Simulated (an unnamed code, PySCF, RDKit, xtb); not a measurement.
**C5H6BrClO: which of the isomers drawn lies lowest?**

A sample of isomers of C5H6BrClO is drawn. Aim: find which of them has the lowest free energy at 298.15 K, then its properties. The sample is small against all isomers, and the most stable one of this formula need not be in it.

The funnel: GFN2-xTB relaxations, single points with a density functional, relaxations at B3LYP-D3(BJ)/def2-SVP, harmonic vibrations (at GFN2-xTB), and a last energy at a higher level. All values are calculated.

## (1) Possible bonding patterns

Isomers were taken from a list of plausible structures; this is a sample, not all of them. That gives 14 candidates.

| label | SMILES | spin |
| --- | --- | --- |
| c267 | C=CO/C(=C/Br)CCl | singlet |
| c298 | ClC1(/C=C/Br)COC1 | singlet |
| c331 | ClC[C@@H]1COC=C1Br | singlet |
| c351 | CC/C(C=O)=C(\Cl)Br | singlet |
| c438 | CO[C@@H]1/C(=C/Br)[C@@H]1Cl | singlet |
| c499 | O=C1CC[C@](Cl)(Br)C1 | singlet |
| c501 | ClC1=COC[C@H](Br)C1 | singlet |
| c522 | C=CO/C(Br)=C/CCl | singlet |
| c616 | C=C[C@](Cl)(Br)CC=O | singlet |
| c669 | O[C@@H]1CC/C1=C(/Cl)Br | singlet |
| c729 | C[C@H](Br)/C(Cl)=C\C=O | singlet |
| c759 | C[C@@H]1CC(Cl)=C(Br)O1 | singlet |
| c885 | Cl[C@H](Br)COC1=CC1 | singlet |
| c938 | C[C@H](CBr)C(Cl)=C=O | singlet |

Candidates are built by distance geometry, with a force field where one applies, in up to four conformers (letters a to d).

Q: Predict the outcome of this search (final energies at CCSD(T)/def2-SVP + MP2/def2-TZVPP - MP2/def2-SVP).

| quantity | value |
| --- | --- |
| lowest structure found | O=C1CC[C@](Cl)(Br)C1, singlet |
| next finalist | C[C@H](Br)/C(Cl)=C\C=O, singlet, 16.0 kcal/mol higher in G |
| share at equilibrium, among the finalists | 100.0 % |
| dipole moment (PBE0/def2-SVPD) | 2.24 D |
| HOMO energy (PBE0/def2-SVPD) | -7.68 eV |
| LUMO energy (PBE0/def2-SVPD) | -1.41 eV |
| HOMO–LUMO gap (PBE0/def2-SVPD) | 6.27 eV |
| lowest excitation (TD-PBE0/def2-SVPD) | 4.25 eV (f = 0.001) |
| strongest of the states computed, same level | 5.96 eV (f = 0.020) |
| lowest triplet excitation, same level, Tamm-Dancoff | 3.70 eV |
| vertical ionisation energy | 9.59 eV |
| vertical electron affinity | -0.17 eV (unbound: the value depends on the basis) |
| vertical triplet less singlet | +3.67 eV |

`O=C1CC[C@](Cl)(Br)C1` comes out lowest. Among the finalists first place is clear (16.0 kcal/mol); structures outside the list aren't covered. GFN2-xTB, HF/STO-3G, r2SCAN-D4/def2-SVP, B3LYP-D3(BJ)/def2-SVP, HF/def2-SVP and MP2/def2-SVP already put its bonding pattern lowest among the structures in one piece. 3 minima inside the window were never screened. Lowest found is not proven lowest: the search is finite, and each finalist counts with one conformer. Only 14 drawn patterns were tried, so whole families of isomers are missing, and the result ranks this sample alone. The lowest isomer need not be the one that is made and kept in a bottle, which depends on barriers.
